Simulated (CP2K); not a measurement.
# C2H8OSi (SMILES COC[SiH3]): PM6

Aim: the energy difference between two shapes of C2H8OSi at PM6, from 2 runs. 

Program for the calculation: CP2K 2026.2.

3 further runs of the same task are left out: 1 that didn't finish, 2 set aside as unsound or not needed.

### 1 The structure to begin with

C2H8OSi has 12 atoms, charge 0, and is taken as a singlet. SMILES: `COC[SiH3]`. The coordinates come from a GFN2-xTB relaxation. This is one conformer, not always the lowest.

Bond lengths: C1–O2 1.402 Å, O2–C3 1.414 Å, C3–Si4 1.905 Å, C1–H5 1.098 Å, C1–H6 1.098 Å, C1–H7 1.089 Å, C3–H8 1.100 Å, C3–H9 1.100 Å, Si4–H10 1.467 Å, Si4–H11 1.461 Å, Si4–H12 1.461 Å. Some angles: C1–O2–C3 113.5°, O2–C3–Si4 105.5°, O2–C1–H5 111.2°, O2–C1–H6 111.2°, O2–C1–H7 107.0°, O2–C3–H8 110.1°, O2–C3–H9 110.1°, Si4–C3–H8 112.3°, Si4–C3–H9 112.3°, C3–Si4–H10 107.8°.

### 2 Energy and forces at PM6

Contents of mol.inp:

```
&GLOBAL
 PROJECT_NAME mol
 RUN_TYPE ENERGY_FORCE
 PRINT_LEVEL MEDIUM
&END GLOBAL

&FORCE_EVAL
 METHOD QS
 &DFT
  CHARGE 0
  MULTIPLICITY 1
  # Quickstep
  &QS
   METHOD PM6
   EPS_DEFAULT 1.0E-10
   &SE
    &COULOMB
     CUTOFF [angstrom] 50
     RC_RANGE [angstrom] 0
    &END COULOMB
    &EXCHANGE
     CUTOFF [angstrom] 50
     RC_RANGE [angstrom] 0
    &END EXCHANGE
   &END SE
  &END QS
  # isolated system
  &POISSON
   PERIODIC NONE
   POISSON_SOLVER ANALYTIC
  &END POISSON
  # SCF settings
  &SCF
   SCF_GUESS ATOMIC
   EPS_SCF 1.0E-07
   MAX_SCF 150
   ADDED_MOS 2
   &DIAGONALIZATION
    ALGORITHM STANDARD
   &END DIAGONALIZATION
   &MIXING
    METHOD DIRECT_P_MIXING
    ALPHA 0.4
   &END MIXING
  &END SCF
  &PRINT
   &MOMENTS
    PERIODIC F
    REFERENCE COM
    MAX_MOMENT 1
   &END MOMENTS
   &MO ON
    ENERGIES T
    OCCUPATION_NUMBERS T
    NDIGITS 6
    &EACH
     QS_SCF 0
    &END EACH
    ADD_LAST NUMERIC
   &END MO
   &HIRSHFELD OFF
   &END HIRSHFELD
  &END PRINT
 &END DFT
 # structure
 &SUBSYS
  # box in angstrom
  &CELL
   ABC [angstrom] 11.3 13.5 10.8
   PERIODIC NONE
  &END CELL
  &COORD
   C     -0.253120     1.955680     0.335510
   O      0.161330     0.637980     0.572890
   C     -0.185620    -0.257570    -0.464560
   Si     0.474390    -1.956410     0.089570
   H     -1.344890     2.016980     0.235580
   H      0.203170     2.356980    -0.579300
   H      0.067070     2.548060     1.190810
   H      0.259980     0.072920    -1.414180
   H     -1.275180    -0.261100    -0.612540
   H      0.134570    -2.930810    -0.952640
   H     -0.165580    -2.317770     1.351960
   H      1.923860    -1.864950     0.246900
  &END COORD
  &TOPOLOGY
   &CENTER_COORDINATES
   &END CENTER_COORDINATES
  &END TOPOLOGY
 &END SUBSYS
 # extra output
 &PRINT
  &FORCES ON
  &END FORCES
 &END PRINT
&END FORCE_EVAL
```

Started as:

```sh
$ OMP_NUM_THREADS=1 cp2k.psmp -i mol.inp -o mol.out
```

Output (excerpt; [...] marks lines left out):

```text
CP2K| version string:                                       CP2K version 2026.2
[...]
 GLOBAL| Method name                                                        CP2K
[...]
 GLOBAL| Run type                                                   ENERGY_FORCE
[...]
                             - Atoms:                                         12
[...]
                             - Spherical basis functions:                     29
[...]
 Number of electrons:                                                         26
[...]
     1 P_Mix/Diag. 0.40E+00    0.0     0.82308101       -19.6204324850 -1.96E+01
[...]
    19 DIIS/Diag.  0.67E-07    0.0     0.00000010       -26.3722929457 -2.84E-14
  *** SCF run converged in    19 steps ***
  Core-core repulsion energy [eV]:                           1670.39086163958928
  Core Hamiltonian energy [eV]:                             -1145.18170673095460
  Two-electron integral energy [eV]:                        -2485.67148286181373
  Electronic energy [eV]:                                   -2388.01744816186147
  Total energy [eV]:                                         -717.62658652227196
  Atomic reference energy [eV]:                               716.11310027913100
  Heat of formation [kcal/mol]:                               -34.90182466813897
[...]
 SE_DIPOLE| Moment [Debye]          0.82492069      -0.32809424       1.43428206
 SE_DIPOLE| Derivative [a.u.]       0.00000000       0.00000000       0.00000000
 ENERGY| Total FORCE_EVAL ( QS ) energy [hartree]            -26.372292945673458
 FORCES| Atomic forces [hartree/bohr]
 FORCES|   Atom     x               y               z               |f|
 FORCES|      1 -1.28033416E-02  2.85714151E-02 -1.26167987E-02   3.37555170E-02
 FORCES|      2  1.37581601E-02 -2.84172661E-03  2.50264701E-02   2.86999405E-02
 FORCES|      3 -2.73378776E-03 -1.83259076E-02 -1.29512234E-02   2.26063414E-02
 FORCES|      4 -9.43692888E-05  1.27290981E-03  2.29595965E-04   1.29688830E-03
 FORCES|      5 -1.01829439E-03 -1.23605626E-05  1.18453665E-03   1.56211501E-03
 FORCES|      6  1.42032001E-03  5.29338383E-04 -5.36249095E-05   1.51670158E-03
 FORCES|      7  3.13212042E-03 -2.50427664E-03  4.91793948E-03   6.34568425E-03
 FORCES|      8  2.68054906E-03  1.88186139E-03 -6.21996363E-03   7.02955853E-03
 FORCES|      9 -7.00832172E-03 -2.47414157E-04 -1.21869467E-03   7.11779487E-03
 FORCES|     10 -1.46470730E-03 -2.46242635E-03 -3.77990134E-03   4.74305441E-03
 FORCES|     11 -2.31326021E-03 -3.87362677E-03  5.05782400E-03   6.77773861E-03
 FORCES|     12  6.44493269E-03 -1.98778598E-03  4.23840437E-04   6.75781704E-03
 FORCES| Sum    -1.63064007E-16 -1.11542720E-15  6.55725474E-16
[...]
```

Run time: 0.45 s. Hardware: 1 thread of Arm Neoverse N1, shared host; peak memory 0.14 GiB.

### 3 The distorted shape at the same level

Contents of molecule.inp:

```
&FORCE_EVAL
   METHOD Quickstep
   &DFT
      CHARGE 0
      MULTIPLICITY 1
      &QS
         METHOD PM6
         EPS_DEFAULT 1.0E-10
         &SE
            &COULOMB
               CUTOFF [angstrom] 50
               RC_RANGE [angstrom] 0
            &END COULOMB
            &EXCHANGE
               CUTOFF [angstrom] 50
               RC_RANGE [angstrom] 0
            &END EXCHANGE
         &END SE
      &END QS
      &POISSON
         PERIODIC NONE
         POISSON_SOLVER ANALYTIC
      &END POISSON
      &SCF
         SCF_GUESS ATOMIC
         EPS_SCF 1.0E-07
         MAX_SCF 150
         ADDED_MOS 2
         &DIAGONALIZATION
            ALGORITHM STANDARD
         &END DIAGONALIZATION
         &MIXING
            METHOD DIRECT_P_MIXING
            ALPHA 0.4
         &END MIXING
      &END SCF
      &PRINT
         &MOMENTS
            PERIODIC F
            REFERENCE COM
            MAX_MOMENT 1
         &END MOMENTS
         &MO ON
            ENERGIES T
            OCCUPATION_NUMBERS T
            NDIGITS 6
            &EACH
               QS_SCF 0
            &END EACH
            ADD_LAST NUMERIC
         &END MO
         &HIRSHFELD OFF
         &END HIRSHFELD
      &END PRINT
   &END DFT
   &SUBSYS
      &CELL
         ABC [angstrom] 11.3 13.5 10.8
         PERIODIC NONE
      &END CELL
      &COORD
         C     -0.219523     1.959608     0.320424
         O      0.189623     0.671083     0.630022
         C     -0.139246    -0.211155    -0.505815
         Si     0.423349    -2.024615     0.097691
         H     -1.370329     1.978178     0.179704
         H      0.231828     2.317499    -0.557342
         H      0.021241     2.563356     1.196507
         H      0.315004     0.014516    -1.350346
         H     -1.261582    -0.240632    -0.662535
         H      0.108417    -2.931717    -0.971909
         H     -0.121136    -2.270175     1.416408
         H      1.945006    -1.884241     0.199938
      &END COORD
      &TOPOLOGY
         &CENTER_COORDINATES
         &END CENTER_COORDINATES
      &END TOPOLOGY
   &END SUBSYS
   &PRINT
      &FORCES ON
      &END FORCES
   &END PRINT
&END FORCE_EVAL

&GLOBAL
   PROJECT molecule
   RUN_TYPE ENERGY_FORCE
   PRINT_LEVEL MEDIUM
&END GLOBAL
```

Started as:

```sh
$ OMP_NUM_THREADS=1 cp2k.psmp -i molecule.inp > molecule.out 2>&1
```

Output (excerpt; [...] marks lines left out):

```text
CP2K| version string:                                       CP2K version 2026.2
[...]
 GLOBAL| Method name                                                        CP2K
[...]
 GLOBAL| Run type                                                   ENERGY_FORCE
[...]
                             - Atoms:                                         12
[...]
                             - Spherical basis functions:                     29
[...]
 Number of electrons:                                                         26
[...]
     1 P_Mix/Diag. 0.40E+00    0.0     0.83444853       -19.6417497812 -1.96E+01
[...]
    22 DIIS/Diag.  0.30E-07    0.0     0.00000004       -26.3553079007  4.97E-14
  *** SCF run converged in    22 steps ***
  Core-core repulsion energy [eV]:                           1662.06518459352378
  Core Hamiltonian energy [eV]:                             -1143.68412026810597
  Two-electron integral energy [eV]:                        -2471.09092854083838
  Electronic energy [eV]:                                   -2379.22958453852516
  Total energy [eV]:                                         -717.16439994500138
  Atomic reference energy [eV]:                               716.11310027913100
  Heat of formation [kcal/mol]:                               -24.24354815127538
[...]
 SE_DIPOLE| Moment [Debye]          1.13696196       0.45747332       1.29085062
 SE_DIPOLE| Derivative [a.u.]       0.00000000       0.00000000       0.00000000
 ENERGY| Total FORCE_EVAL ( QS ) energy [hartree]            -26.355307900748628
[...]
```

Run time: 0.46 s. Hardware: 1 thread of Arm Neoverse N1, shared host; peak memory 0.14 GiB.

### 4 What came out

Level: PM6.

| quantity | value |
| --- | --- |
| first shape: total energy | -26.37229 Eh |
| first shape: dipole moment | 1.69 D |
| first shape: HOMO energy | -9.56 eV |
| first shape: LUMO energy | 0.39 eV |
| first shape: HOMO–LUMO gap | 9.95 eV |
| first shape: heat of formation at this unrelaxed shape | -34.9 kcal/mol |
| first shape: largest force on an atom | 1.736 eV/Å |
| distorted shape: total energy | -26.35531 Eh |
| distorted shape: dipole moment | 1.78 D |
| distorted shape: HOMO energy | -9.49 eV |
| distorted shape: LUMO energy | 0.27 eV |
| distorted shape: HOMO–LUMO gap | 9.75 eV |
| distorted shape: heat of formation at this unrelaxed shape | -24.2 kcal/mol |
| distorted shape: largest force on an atom | 4.640 eV/Å |
| energy change with the atoms displaced | 0.462 eV |

**Reading.** With the atoms displaced the energy rises by 0.46 eV (44.6 kJ/mol). The first shape isn't relaxed at this level, so the change isn't measured from a minimum. The largest force (first shape) is 1.74 eV/Å: the shape isn't a stationary point for this species at this level.
